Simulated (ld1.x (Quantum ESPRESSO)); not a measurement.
**How the radius of the local potential shapes an ultrasoft potential for Eu**

One potential is built and tested. Then the radius of the local potential is changed, to learn what it costs or gains.

Method: ld1.x (Quantum ESPRESSO) 7.5, LDA (PZ), scalar-relativistic.

1 further run of the same task is left out (it didn't finish).

## 1. Starting point

Typed settings, in words:

```
element                 : europium (Eu, Z = 63)
type                    : ultrasoft
frozen core             : [Kr]
valence charge          : 27
reference configuration : 4d10 4f7 5s2 5p6 5d0 6s0 6p0 (charge +2)
partial waves           : 5s (bound): rcut 2.15, rcutus 2.55 bohr; 6s (bound, empty): rcut 2.15, rcutus 2.55 bohr; 5p (bound): rcut 2.30, rcutus 2.40 bohr; 6p (bound, empty): rcut 2.30, rcutus 2.40 bohr; 4d (bound): rcut 0.90, rcutus 0.95 bohr; 5d (bound, empty): rcut 0.90, rcutus 0.95 bohr; 4f (bound): rcut 1.45, rcutus 1.75 bohr; 4f channel at 1.1 Ry: rcut 1.45, rcutus 1.75 bohr
local potential         : all-electron potential smoothed inside 2.26 bohr (lloc = -2)
core correction         : a·sin(br)/r model core, default radius (core density twice the valence density)
augmentation charge     : PSQ, radius 1.00 bohr
```

The nodes and maxima of the atom's own shells, from an earlier all-electron run, set the scale for the radii.

All-electron outer shells of the reference configuration (LDA (PZ), scalar-relativistic, ld1.x):

```tsv
shell	level (eV)	outermost node (bohr)	outermost maximum (bohr)
4s	-359.57	0.29	0.53
4p	-271.25	0.30	0.55
4d	-148.21	0.27	0.57
5s	-58.47	0.67	1.23
5p	-37.46	0.72	1.39
4f	-16.44	–	0.60
6s	-13.98	1.64	3.14
5d	-13.79	0.82	2.00
6p	-9.76	1.94	3.84
```

## 2. The first potential

Eu.in

```
 &input
   title='Eu', zed=63., rel=1, dft='PZ', iswitch=3,
   config='[Xe] 4f7 5d0 6s0 6p0',
   nld=4, rlderiv=2.75, eminld=-13.0, emaxld=5.0, deld=0.04
 /
 &inputp
   pseudotype=3, tm=.true., lloc=-2, rcloc=2.26,
   nlcc=.true.,
   which_augfun='PSQ', rmatch_augfun=1.00,
   file_pseudopw='Eu.UPF', file_wfcaegen='ae.wfc', file_wfcncgen='nc.wfc', file_beta='beta', file_chi='chi', file_wfcusgen='us.wfc'
 /
8
5S  1  0   2.00   0.00  2.15  2.55  0.0
6S  2  0   0.00   0.00  2.15  2.55  0.0
5P  2  1   6.00   0.00  2.30  2.40  0.0
6P  3  1   0.00   0.00  2.30  2.40  0.0
4D  3  2  10.00   0.00  0.90  0.95  0.0
5D  4  2   0.00   0.00  0.90  0.95  0.0
4F  4  3   7.00   0.00  1.45  1.75  0.0
4F  4  3   0.00   1.10  1.45  1.75  0.0
 &test
   configts(1)='4d10 4f7 5s2 5p6 5d0 6s0 6p0'
 /
```

On the command line:

```bash
$ ld1.x < Eu.in > Eu.out
```

The output, Eu.out (without the banner and most projector matrices):

```text
     Program LD1 v.7.5
     --------------------------- All-electron run ----------------------------

     Eu
     scalar relativistic calculation

     atomic number is 63.00
     dft =PZ   lsd =0 sic =0 latt =0  beta=0.20 tr2=1.0E-14
     Exchange-correlation= PZ
                           (   1   1   0   0   0   0   0)
     mesh =1261 r(mesh) = 100.16965 a.u. xmin = -7.00 dx = 0.01250
     1 Ry =  13.60569312 eV, c = 137.03599908

     n l     nl                  e(Ry)          e(Ha)          e(eV)
     1 0     1S 1( 2.00)     -3552.8330     -1776.4165    -48338.7554
     2 0     2S 1( 2.00)      -584.3310      -292.1655     -7950.2283
     2 1     2P 1( 6.00)      -520.9517      -260.4758     -7087.9087
     3 0     3S 1( 2.00)      -129.3142       -64.6571     -1759.4095
     3 1     3P 1( 6.00)      -109.5905       -54.7953     -1491.0552
     4 0     4S 1( 2.00)       -26.4280       -13.2140      -359.5714
     4 1     4P 1( 6.00)       -19.9368        -9.9684      -271.2536
     3 2     3D 1(10.00)       -83.1643       -41.5822     -1131.5082
     5 0     5S 1( 2.00)        -4.2972        -2.1486       -58.4663
     5 1     5P 1( 6.00)        -2.7536        -1.3768       -37.4640
     4 2     4D 1(10.00)       -10.8933        -5.4467      -148.2111
     4 3     4F 1( 7.00)        -1.2085        -0.6043       -16.4429
     5 2     5D 1( 0.00)        -1.0133        -0.5066       -13.7866
     6 0     6S 1( 0.00)        -1.0273        -0.5136       -13.9770
     6 1     6P 1( 0.00)        -0.7172        -0.3586        -9.7577

     final scf error:  8.5E-15 reached in  25 iterations

     Etot =  -21672.066653 Ry,  -10836.033327 Ha, -294863.488227 eV

     Ekin =   23214.246814 Ry,   11607.123407 Ha,  315845.918239 eV
     Encl =  -52780.142684 Ry,  -26390.071342 Ha, -718110.424344 eV
     Eh   =    8362.430386 Ry,    4181.215193 Ha,  113776.661592 eV
     Exc  =    -468.601170 Ry,    -234.300585 Ha,   -6375.643713 eV

     normalization and overlap integrals

     s(1S/1S) =  1.000000  <r> =   0.0223  <r2> =    0.0007  r(max) =   0.0142
     s(2S/2S) =  1.000000  <r> =   0.0952  <r2> =    0.0107  r(max) =   0.0806
     s(2P/2P) =  1.000000  <r> =   0.0839  <r2> =    0.0086  r(max) =   0.0652
     s(3S/3S) =  1.000000  <r> =   0.2498  <r2> =    0.0713  r(max) =   0.2304
     s(3P/3P) =  1.000000  <r> =   0.2482  <r2> =    0.0714  r(max) =   0.2247
     s(4S/4S) =  1.000000  <r> =   0.5664  <r2> =    0.3622  r(max) =   0.5256
     s(4P/4P) =  1.000000  <r> =   0.5998  <r2> =    0.4094  r(max) =   0.5526
     s(3D/3D) =  1.000000  <r> =   0.2260  <r2> =    0.0601  r(max) =   0.1839
     s(5S/5S) =  1.000000  <r> =   1.3777  <r2> =    2.1365  r(max) =   1.2298
     s(5P/5P) =  1.000000  <r> =   1.6169  <r2> =    2.9676  r(max) =   1.3936
     s(4D/4D) =  1.000000  <r> =   0.6547  <r2> =    0.4978  r(max) =   0.5737
     s(4F/4F) =  1.000000  <r> =   0.9538  <r2> =    1.2311  r(max) =   0.5956
     s(5D/5D) =  1.000000  <r> =   2.4946  <r2> =    7.2443  r(max) =   2.0024
     s(6S/6S) =  1.000000  <r> =   3.4649  <r2> =   13.4234  r(max) =   3.1404
     s(6P/6P) =  1.000000  <r> =   4.2670  <r2> =   20.4368  r(max) =   3.8358

     ------------------------ End of All-electron run ------------------------

     --------------------- Generating US pseudopotential ---------------------

      Generating local potential from pseudized AE potential:
      Matching radius rcloc =   2.2600
      Enforcing V''(0)=0 (lloc=-2)

      Local pseudo, rcloc= 2.241 Estimated cut-off energy=     6.21 Ry

      Computing core charge for nlcc:

       r > 0.38 : true rho core
       r < 0.38 : rho core = a sin(br)/r    a= 108.98  b=   6.43

      Integrated core pseudo-charge :  15.07
      Wfc-us  5S rcutus= 2.539  Estimated cut-off energy=     8.86 Ry
      Wfc-us  6S rcutus= 2.539  Estimated cut-off energy=    18.23 Ry
      Wfc-us  5P rcutus= 2.415  Estimated cut-off energy=    14.49 Ry
      Wfc-us  6P rcutus= 2.415  Estimated cut-off energy=    26.75 Ry
      Wfc-us  4D rcutus= 0.958  Estimated cut-off energy=   131.06 Ry
      Wfc-us  5D rcutus= 0.958  Estimated cut-off energy=   223.38 Ry
      Wfc-us  4F rcutus= 1.745  Estimated cut-off energy=    52.45 Ry
      Wfc-us  4F rcutus= 1.745  Estimated cut-off energy=    45.82 Ry

     Q pseudized with Bessel functions
     Expected ecutrho=     549.3112 due to l1=  3   l2=  3

     ------------------- End of pseudopotential generation -------------------

     [... the all-electron block is printed once more ...]


     Computing logarithmic derivative in   2.75422
     Computing logarithmic derivative in   2.75422
     Computing the partial wave expansion
     R is outside the sphere for l=    0 j= 0.00
     R is outside the sphere for l=    0 j= 0.00
     R is outside the sphere for l=    1 j= 0.00
     R is outside the sphere for l=    1 j= 0.00
     R is outside the sphere for l=    2 j= 0.00
     R is outside the sphere for l=    2 j= 0.00
     R is outside the sphere for l=    3 j= 0.00
     R is outside the sphere for l=    3 j= 0.00

     ---------------------- Testing the pseudopotential ----------------------

     Eu
     scalar relativistic calculation

     atomic number is 63.00   valence charge is 27.00
     dft =PZ   lsd =0 sic =0 latt =0  beta=0.20 tr2=1.0E-14
     mesh =1261 r(mesh) = 100.16965 xmin = -7.00 dx = 0.01250

     n l     nl             e AE (Ry)        e PS (Ry)    De AE-PS (Ry)
     3 2     4D   1(10.00)      -10.89331      -10.89331       -0.00000
     4 3     4F   1( 7.00)       -1.20853       -1.20853        0.00000
     1 0     5S   1( 2.00)       -4.29720       -4.29720       -0.00000
     2 1     5P   1( 6.00)       -2.75356       -2.75356       -0.00000
     4 2     5D   1( 0.00)       -1.01330       -1.01330       -0.00000
     2 0     6S   1( 0.00)       -1.02729       -1.02729        0.00000
     3 1     6P   1( 0.00)       -0.71718       -0.71718       -0.00000

     eps = 5.8E-16  iter =  4

     Etot =  -21672.066653 Ry,  -10836.033327 Ha, -294863.488227 eV
     Etotps =  -769.423913 Ry,    -384.711957 Ha,  -10468.545647 eV

     Ekin =     213.088207 Ry,     106.544104 Ha,    2899.212755 eV
     Encl =   -1210.370892 Ry,    -605.185446 Ha,  -16467.934921 eV
     Ehrt =     583.068077 Ry,     291.534038 Ha,    7933.045321 eV
     Ecxc =    -123.848403 Ry,     -61.924201 Ha,   -1685.043361 eV
     (Ecc =     -53.381841 Ry,     -26.690920 Ha,    -726.296942 eV)
     Epseu=    -231.360903 Ry,    -115.680451 Ha,   -3147.825442 eV

     ---------------------- End of pseudopotential test ----------------------
```

Run time: 1.1 s. Hardware: 1 thread, shared host. This counts the later configuration tests of the new file too.

Partial waves on a coarse radial grid (AE all-electron, PS pseudo):

```tsv
r (bohr)	5d AE	5d PS
0.128	0.1825	-0.0317
0.255	0.0204	-0.1882
0.382	-0.2185	-0.3859
0.510	-0.2849	-0.4360
0.638	-0.2066	-0.2909
0.765	-0.0627	-0.0805
0.893	0.0969	0.0968
1.020	0.2438	0.2438
1.148	0.3695	0.3695
1.275	0.4697	0.4697
1.402	0.5466	0.5466
1.530	0.6034	0.6034
1.658	0.6424	0.6424
1.785	0.6664	0.6664
1.912	0.6785	0.6785
2.040	0.6807	0.6807
2.168	0.6749	0.6749
2.295	0.6629	0.6629
2.422	0.6459	0.6459
2.550	0.6248	0.6248
2.678	0.6009	0.6009
2.805	0.5751	0.5751
2.932	0.5478	0.5478
3.060	0.5196	0.5196
3.188	0.4909	0.4909
3.315	0.4626	0.4626
```

## 3. Testing the new file in other configurations

Eu.test.in

```
 &input
   title='Eu', zed=63., rel=1, dft='PZ', iswitch=2,
   config='[Xe] 4f7 5d0 6s0 6p0'
 /
 &test
   file_pseudo='Eu.UPF', nconf=10,
   configts(1)='4d10 4f7 5s2 5p6 5d0 6s0 6p0',
   configts(2)='4d10 4f7 5s2 5p6 5d0 6s2 6p0',
   configts(3)='4d10 4f7 5s2 5p6 5d0 6s1 6p0',
   configts(4)='4d10 4f6 5s2 5p6 5d0 6s0 6p0',
   configts(5)='4d10 4f6 5s2 5p6 5d0 6s2 6p0',
   configts(6)='4d10 4f7 5s2 5p6 5d0 6s1.5 6p0',
   configts(7)='4d10 4f7 5s2 5p6 5d0 6s0 6p1',
   configts(8)='4d10 4f7 5s2 5p6 5d0 6s1 6p1',
   configts(9)='4d10 4f7 5s2 5p6 5d0 6s0 6p0', lsdts(9)=1,
   configts(10)='4d10 4f7 5s2 5p6 5d0 6s2 6p0', lsdts(10)=1
 /
```

On the command line:

```bash
$ ld1.x < Eu.test.in > Eu.test.out
```

Eu.test.out, the pseudopotential blocks:

```text
     ---------------------- Testing the pseudopotential ----------------------

     Eu
     scalar relativistic calculation

     atomic number is 63.00   valence charge is 27.00
     dft =PZ   lsd =0 sic =0 latt =0  beta=0.20 tr2=1.0E-14
     mesh =1261 r(mesh) = 100.16965 xmin = -7.00 dx = 0.01250

     n l     nl             e AE (Ry)        e PS (Ry)    De AE-PS (Ry)
     3 2     4D   1(10.00)      -10.89331      -10.89331       -0.00000
     4 3     4F   1( 7.00)       -1.20853       -1.20853        0.00000
     1 0     5S   1( 2.00)       -4.29720       -4.29720       -0.00000
     2 1     5P   1( 6.00)       -2.75356       -2.75356        0.00000
     4 2     5D   1( 0.00)       -1.01330       -1.01330       -0.00000
     2 0     6S   1( 0.00)       -1.02729       -1.02729        0.00000
     3 1     6P   1( 0.00)       -0.71718       -0.71718       -0.00000

     eps = 5.8E-16  iter =  4

     Etot =  -21672.066653 Ry,  -10836.033327 Ha, -294863.488226 eV
     Etotps =  -769.423913 Ry,    -384.711957 Ha,  -10468.545646 eV

     Ekin =     213.088207 Ry,     106.544104 Ha,    2899.212756 eV
     Encl =   -1210.370892 Ry,    -605.185446 Ha,  -16467.934921 eV
     Ehrt =     583.068077 Ry,     291.534038 Ha,    7933.045321 eV
     Ecxc =    -123.848403 Ry,     -61.924201 Ha,   -1685.043361 eV
     (Ecc =     -53.381841 Ry,     -26.690920 Ha,    -726.296942 eV)
     Epseu=    -231.360903 Ry,    -115.680451 Ha,   -3147.825442 eV

     ---------------------- End of pseudopotential test ----------------------
```

9 tests gave no usable energy difference (4d10 4f7 5s2 5p6 5d0 6s2 6p0; 4d10 4f7 5s2 5p6 5d0 6s1 6p0; 4d10 4f6 5s2 5p6 5d0 6s0 6p0; 4d10 4f6 5s2 5p6 5d0 6s2 6p0; others); the test run stopped with "negative rho".

[end of part 1 of 2]
